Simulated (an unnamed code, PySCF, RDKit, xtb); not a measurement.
# CH6BNaOSi: a search for the lowest isomer, part 3 of 3

Given the formula CH6BNaOSi and nothing else, which arrangement of the atoms is the most stable in the gas at 200 K, and what are its properties?

xtb, the unnamed code and PySCF; isolated molecules.

## Step 16: Electronic excitations (TD-CAM-B3LYP/def2-SVPD)

An in-house driver calls PySCF's response routines at TD-CAM-B3LYP/def2-SVPD; it has no typed input.

The log of the run:

```text
coarse grid: 10232 points
cycle   1  E = -593.0706564142  dE =  1.790e-01  |g| = 9.294e-01  |ddm| = 3.687e+00
cycle   2  E = -592.1451665536  dE =  9.255e-01  |g| = 2.129e+00  |ddm| = 4.244e+00
cycle   3  E = -593.2561228417  dE = -1.111e+00  |g| = 1.407e-01  |ddm| = 3.748e+00
cycle   4  E = -593.2606724063  dE = -4.550e-03  |g| = 8.281e-02  |ddm| = 3.528e-01
cycle   5  E = -593.2624444131  dE = -1.772e-03  |g| = 1.419e-02  |ddm| = 1.055e-01
cycle   6  E = -593.2625312166  dE = -8.680e-05  |g| = 5.835e-03  |ddm| = 3.623e-02
cycle   7  E = -593.2625461105  dE = -1.489e-05  |g| = 1.284e-03  |ddm| = 1.603e-02
cycle   8  E = -593.2625482475  dE = -2.137e-06  |g| = 3.710e-04  |ddm| = 7.775e-03
final grid: 89096 points
cycle   9  E = -593.3427878184  dE = -2.428e-05  |g| = 2.556e-03  |ddm| = 4.191e-02
cycle  10  E = -593.3427872610  dE =  5.574e-07  |g| = 3.243e-03  |ddm| = 6.038e-03
cycle  11  E = -593.3427893907  dE = -2.130e-06  |g| = 4.613e-04  |ddm| = 2.811e-03
cycle  12  E = -593.3427894286  dE = -3.796e-08  |g| = 2.115e-04  |ddm| = 6.057e-04
cycle  13  E = -593.3427894386  dE = -9.961e-09  |g| = 3.251e-05  |ddm| = 2.868e-04
cycle  14  E = -593.3427894390  dE = -3.754e-10  |g| = 6.861e-06  |ddm| = 6.708e-05
converged SCF energy = -593.3427894390

Static polarisability (au): isotropic 68.989, principal 59.886 70.922 76.158

Singlet excitations
state   eV       nm        f      main configurations
  1   3.6139    343.1   0.01134   H->L 0.94
  2   5.0224    246.9   0.01081   H->L+1 0.69
  3   5.0935    243.4   0.00204   H->L+1 0.23, H->L+4 0.23, H->L+8 0.18
  4   5.3504    231.7   0.00549   H->L+2 0.65, H->L+3 0.17
  5   5.4683    226.7   0.01058   H-1->L 0.92
  6   5.7194    216.8   0.01695   H->L+3 0.49, H->L+5 0.14, H->L+2 0.13
  7   6.4388    192.6   0.01138   H->L+4 0.29, H->L+8 0.23, H->L+5 0.15
  8   6.5076    190.5   0.00798   H->L+5 0.27, H->L+6 0.24, H->L+4 0.18

Triplet excitations (Tamm-Dancoff, eV): 3.5463 4.7256 4.9903
```

The roots found:

| excited state | energy (eV) | strength |
| --- | --- | --- |
| 1 | 3.614 | 0.0113 |
| 2 | 5.022 | 0.0108 |
| 3 | 5.093 | 0.0020 |
| 4 | 5.350 | 0.0055 |
| 5 | 5.468 | 0.0106 |
| 6 | 5.719 | 0.0169 |
| 7 | 6.439 | 0.0114 |
| 8 | 6.508 | 0.0080 |

## Step 17: NMR shieldings (GIAO PBE0/pcSseg-1)

An in-house driver calls PySCF's response routines at GIAO PBE0/pcSseg-1; it has no typed input.

The log of the run:

```text
coarse grid: 10232 points
cycle   1  E = -593.0034207338  dE =  1.734e-01  |g| = 9.483e-01  |ddm| = 2.736e+00
cycle   2  E = -590.7328103953  dE =  2.271e+00  |g| = 2.604e+00  |ddm| = 3.156e+00
cycle   3  E = -593.1631411161  dE = -2.430e+00  |g| = 3.505e-01  |ddm| = 3.036e+00
cycle   4  E = -593.1840395575  dE = -2.090e-02  |g| = 2.002e-01  |ddm| = 4.398e-01
cycle   5  E = -593.1942143034  dE = -1.017e-02  |g| = 3.480e-02  |ddm| = 2.299e-01
cycle   6  E = -593.1945188055  dE = -3.045e-04  |g| = 9.743e-03  |ddm| = 4.180e-02
cycle   7  E = -593.1945424375  dE = -2.363e-05  |g| = 1.771e-03  |ddm| = 1.087e-02
cycle   8  E = -593.1945433418  dE = -9.042e-07  |g| = 4.305e-04  |ddm| = 2.448e-03
final grid: 89096 points
cycle   9  E = -593.2335896332  dE = -2.066e-05  |g| = 1.023e-02  |ddm| = 1.796e-02
cycle  10  E = -593.2335417893  dE =  4.784e-05  |g| = 1.880e-02  |ddm| = 2.021e-02
cycle  11  E = -593.2336088831  dE = -6.709e-05  |g| = 1.492e-03  |ddm| = 1.452e-02
cycle  12  E = -593.2336092871  dE = -4.039e-07  |g| = 2.915e-04  |ddm| = 1.548e-03
cycle  13  E = -593.2336093083  dE = -2.128e-08  |g| = 7.031e-05  |ddm| = 3.496e-04
cycle  14  E = -593.2336093094  dE = -1.058e-09  |g| = 1.491e-05  |ddm| = 5.803e-05
cycle  15  E = -593.2336093094  dE = -4.457e-11  |g| = 3.535e-06  |ddm| = 1.616e-05
converged SCF energy = -593.2336093094

GIAO shielding tensors (ppm)
atom      isotropic    diamagn.    paramagn.     s11        s22        s33       span
  0 C      180.702     256.810     -76.109    163.610    177.685    200.810     37.200
  1 B       61.366     189.603    -128.236     23.860     64.547     95.691     71.831
  2 Na     570.356     628.395     -58.039    543.620    557.907    609.540     65.920
  3 O       18.350     396.976    -378.626   -177.323   -143.098    375.471    552.794
  4 Si     416.916     879.653    -462.738    370.041    404.148    476.559    106.518
  5 H       25.180      28.034      -2.854     22.960     24.153     28.428      5.469
  6 H       31.655      30.716       0.939     28.327     29.047     37.590      9.262
  7 H       31.057      31.772      -0.715     27.190     28.185     37.798     10.608
  8 H       28.907      31.034      -2.128     25.428     29.258     32.034      6.605
  9 H       27.215      28.746      -1.530     24.193     24.657     32.797      8.603
 10 H       27.428      29.143      -1.714     24.613     25.182     32.490      7.876
```

Isotropic shieldings (absolute, not shifts):

| atoms | shielding (ppm) |
| --- | --- |
| C1 | 180.7 |
| B2 | 61.4 |
| Na3 | 570.4 |
| O4 | 18.3 |
| Si5 | 416.9 |
| H6 | 25.18 |
| H7 | 31.65 |
| H8 | 31.06 |
| H9 | 28.91 |
| H10 | 27.22 |
| H11 | 27.43 |

## Step 18: The cation at the same geometry (PBE0/def2-TZVPD)

input.yaml reads:

```yaml
crystal:
  periodic: [false, false, false]
  atoms:
    - {symbol: C, position_ang: [0.764352, -0.170894, 1.070529]}
    - {symbol: B, position_ang: [-0.195917, 0.951329, 1.775853]}
    - {symbol: Na, position_ang: [0.894827, 3.302056, 0.210765]}
    - {symbol: O, position_ang: [0.096007, 2.229406, 1.745306]}
    - {symbol: Si, position_ang: [0.788741, 0.049849, -0.782977]}
    - {symbol: H, position_ang: [-1.213013, 0.522617, 2.303931]}
    - {symbol: H, position_ang: [1.796632, -0.048804, 1.433033]}
    - {symbol: H, position_ang: [0.453334, -1.199161, 1.299686]}
    - {symbol: H, position_ang: [1.205784, 1.467875, -1.140913]}
    - {symbol: H, position_ang: [1.753550, -0.788241, -1.555028]}
    - {symbol: H, position_ang: [-0.549361, -0.111030, -1.419116]}
basis:
  gaussian: {orbitals: def2-TZVPD}
total_charge: 1
magnetization: {spin_polarized: true, initial_magnetization: 1}
hamiltonian: {xc: pbe0}
```

Command:

```
$ dft run input.yaml --threads 2 --pin off --max-ram 4350MiB --events-out events.jsonl --progress --plain --runs-dir runs
```

The log of the run, cut to the lines that bear on the results:

```text
Warning: RAYON_NUM_THREADS=2 ignored (pool sized by the plan → 2); use --threads N
[... 2 set-up lines as earlier in the session ...]
[...]
1455 factors; their error is unknown
[...]
mean field -16137.73961559 eV, -593.0509923200 hartree, gradient 1.5e-5 eV, S^2 0.758796; 0 other end points of the search recorded, 0 dependent functions left out
reference -16137.73965789 eV, -593.0509938745 hartree; 25, 24 occupied and 221, 222 virtual orbitals, 1455 factors
Total energy: -16137.73965789 eV, -593.0509938745 hartree
```

Run time: 18 s. Hardware: 2 threads of Arm Neoverse V1, shared host; peak memory 0.9 GiB.

Difference from the parent: 7.54 eV.

## Step 19: The anion at the same geometry (PBE0/def2-TZVPD)

Changes to input.yaml since step 18:

```diff
@@ -16,4 +16,5 @@
   gaussian: {orbitals: def2-TZVPD}
-total_charge: 1
+total_charge: -1
 magnetization: {spin_polarized: true, initial_magnetization: 1}
-hamiltonian: {xc: pbe0}
+hamiltonian: {xc: {name: PBE0}}
+scf: {lower_state_search: "off"}
```

Command:

```
$ dft run input.yaml --threads 2 --pin off --max-ram 4350MiB --events-out events.jsonl --progress --plain --runs-dir runs
```

The log of the run, cut to the lines that bear on the results:

```text
Warning: RAYON_NUM_THREADS=2 ignored (pool sized by the plan → 2); use --threads N
[... 2 set-up lines as earlier in the session ...]
[...]
1455 factors; their error is unknown
[...]
mean field -16145.83521179 eV, -593.3484999931 hartree, gradient 7.8e-6 eV, S^2 0.750053; 0 other end points of the search recorded, 0 dependent functions left out
reference -16145.83530239 eV, -593.3485033227 hartree; 26, 25 occupied and 220, 221 virtual orbitals, 1455 factors
Total energy: -16145.83530239 eV, -593.3485033227 hartree
Checks for a lower state left out: stability, starts, cluster_reference, orbital_swaps, neighbouring_geometries, increment
```

Wall time 10 s (2 threads of Arm Neoverse V1, shared host); peak memory 0.82 GiB.

Parent less the species with the added electron: 0.56 eV.

## Step 20: The triplet at the same geometry (PBE0/def2-TZVPD)

Changes to input.yaml since step 19:

```diff
@@ -15,6 +15,8 @@
 basis:
-  gaussian: {orbitals: def2-TZVPD}
-total_charge: -1
-magnetization: {spin_polarized: true, initial_magnetization: 1}
-hamiltonian: {xc: {name: PBE0}}
-scf: {lower_state_search: "off"}
+  gaussian:
+    orbitals: def2-TZVPD
+magnetization:
+  spin_polarized: true
+  initial_magnetization: 2
+hamiltonian:
+  xc: pbe0
```

Command:

```
$ dft run input.yaml --threads 2 --pin off --max-ram 4350MiB --events-out events.jsonl --progress --plain --runs-dir runs
```

The log of the run, cut to the lines that bear on the results:

```text
Warning: RAYON_NUM_THREADS=2 ignored (pool sized by the plan → 2); use --threads N
[... 2 set-up lines as earlier in the session ...]
[...]
1455 factors; their error is unknown
[...]
mean field -16141.66952558 eV, -593.1954138485 hartree, gradient 2.2e-5 eV, S^2 2.008624; 3 other end points of the search recorded, 0 dependent functions left out
reference -16141.66959060 eV, -593.1954162379 hartree; 26, 24 occupied and 220, 222 virtual orbitals, 1455 factors
Total energy: -16141.66959060 eV, -593.1954162379 hartree
```

It took 28 s on 2 threads of Arm Neoverse V1, shared host; peak memory 0.96 GiB.

It lies 3.61 eV above the singlet.

## Step 21: What came out

This closing draws on all 3 parts.

```
                                               quantity                                                                                  value
                                 lowest structure found                                             [H]1[Na][O][BH][CH2][SiH2]1 ‡, singlet, C1
                                          next finalist                        [SiH3][O]1[BH]2[CH2][Na]21 ‡, singlet, 1.0 kcal/mol higher in G
              share at equilibrium, among the finalists                                                                                 92.6 %
                                                 funnel  113 starts, 103 minima at GFN2-xTB, 19 screening runs, 3 rescued, 6 relaxed, 3 ranked
harmonic wavenumbers, lowest and highest (B3LYP/6-31G*)                                                                       73 and 3077 cm⁻¹
                    rotational constants, same geometry                                                          0.1447, 0.07726, 0.05383 cm⁻¹
                        dipole moment (PBE0/def2-TZVPD)                                                                                 7.09 D
                          HOMO energy (PBE0/def2-TZVPD)                                                                               -5.52 eV
                          LUMO energy (PBE0/def2-TZVPD)                                                                               -1.35 eV
                        HOMO–LUMO gap (PBE0/def2-TZVPD)                                                                                4.17 eV
             lowest excitation (TD-CAM-B3LYP/def2-SVPD)                                                                    3.61 eV (f = 0.011)
           strongest of the states computed, same level                                                                    5.72 eV (f = 0.017)
    lowest triplet excitation, same level, Tamm-Dancoff                                                                                3.55 eV
                             vertical ionisation energy                                                                                7.54 eV
                             vertical electron affinity                                                                                0.56 eV
                          vertical triplet less singlet                                                                               +3.61 eV
```

In words: The search ends on `[H]1[Na][O][BH][CH2][SiH2]1` ‡. Its margin of 1.0 kcal/mol is inside the likely error of CCSD(T)/def2-SVP + MP2/def2-TZVPP - MP2/def2-SVP with harmonic terms (about 1.5 kcal/mol), so the order of the first two is not settled. B3LYP/6-31G*, HF/def2-SVP and MP2/def2-SVP already put its bonding pattern lowest among the structures in one piece. 16 minima inside the window were never screened. Lowest found is not proven lowest: the search is finite, and each finalist counts with one conformer. Patterns outside the rules of the enumeration were met only by chance. Bonds to the alkali or alkaline-earth atom are largely ionic, and its place along soft bends is ill-defined. The lowest isomer need not be the one that is made and kept in a bottle, which depends on barriers.

‡ marks the bonded skeleton alone, with all bonds drawn single: no Lewis structure was assigned that passes a check against the bond lengths.
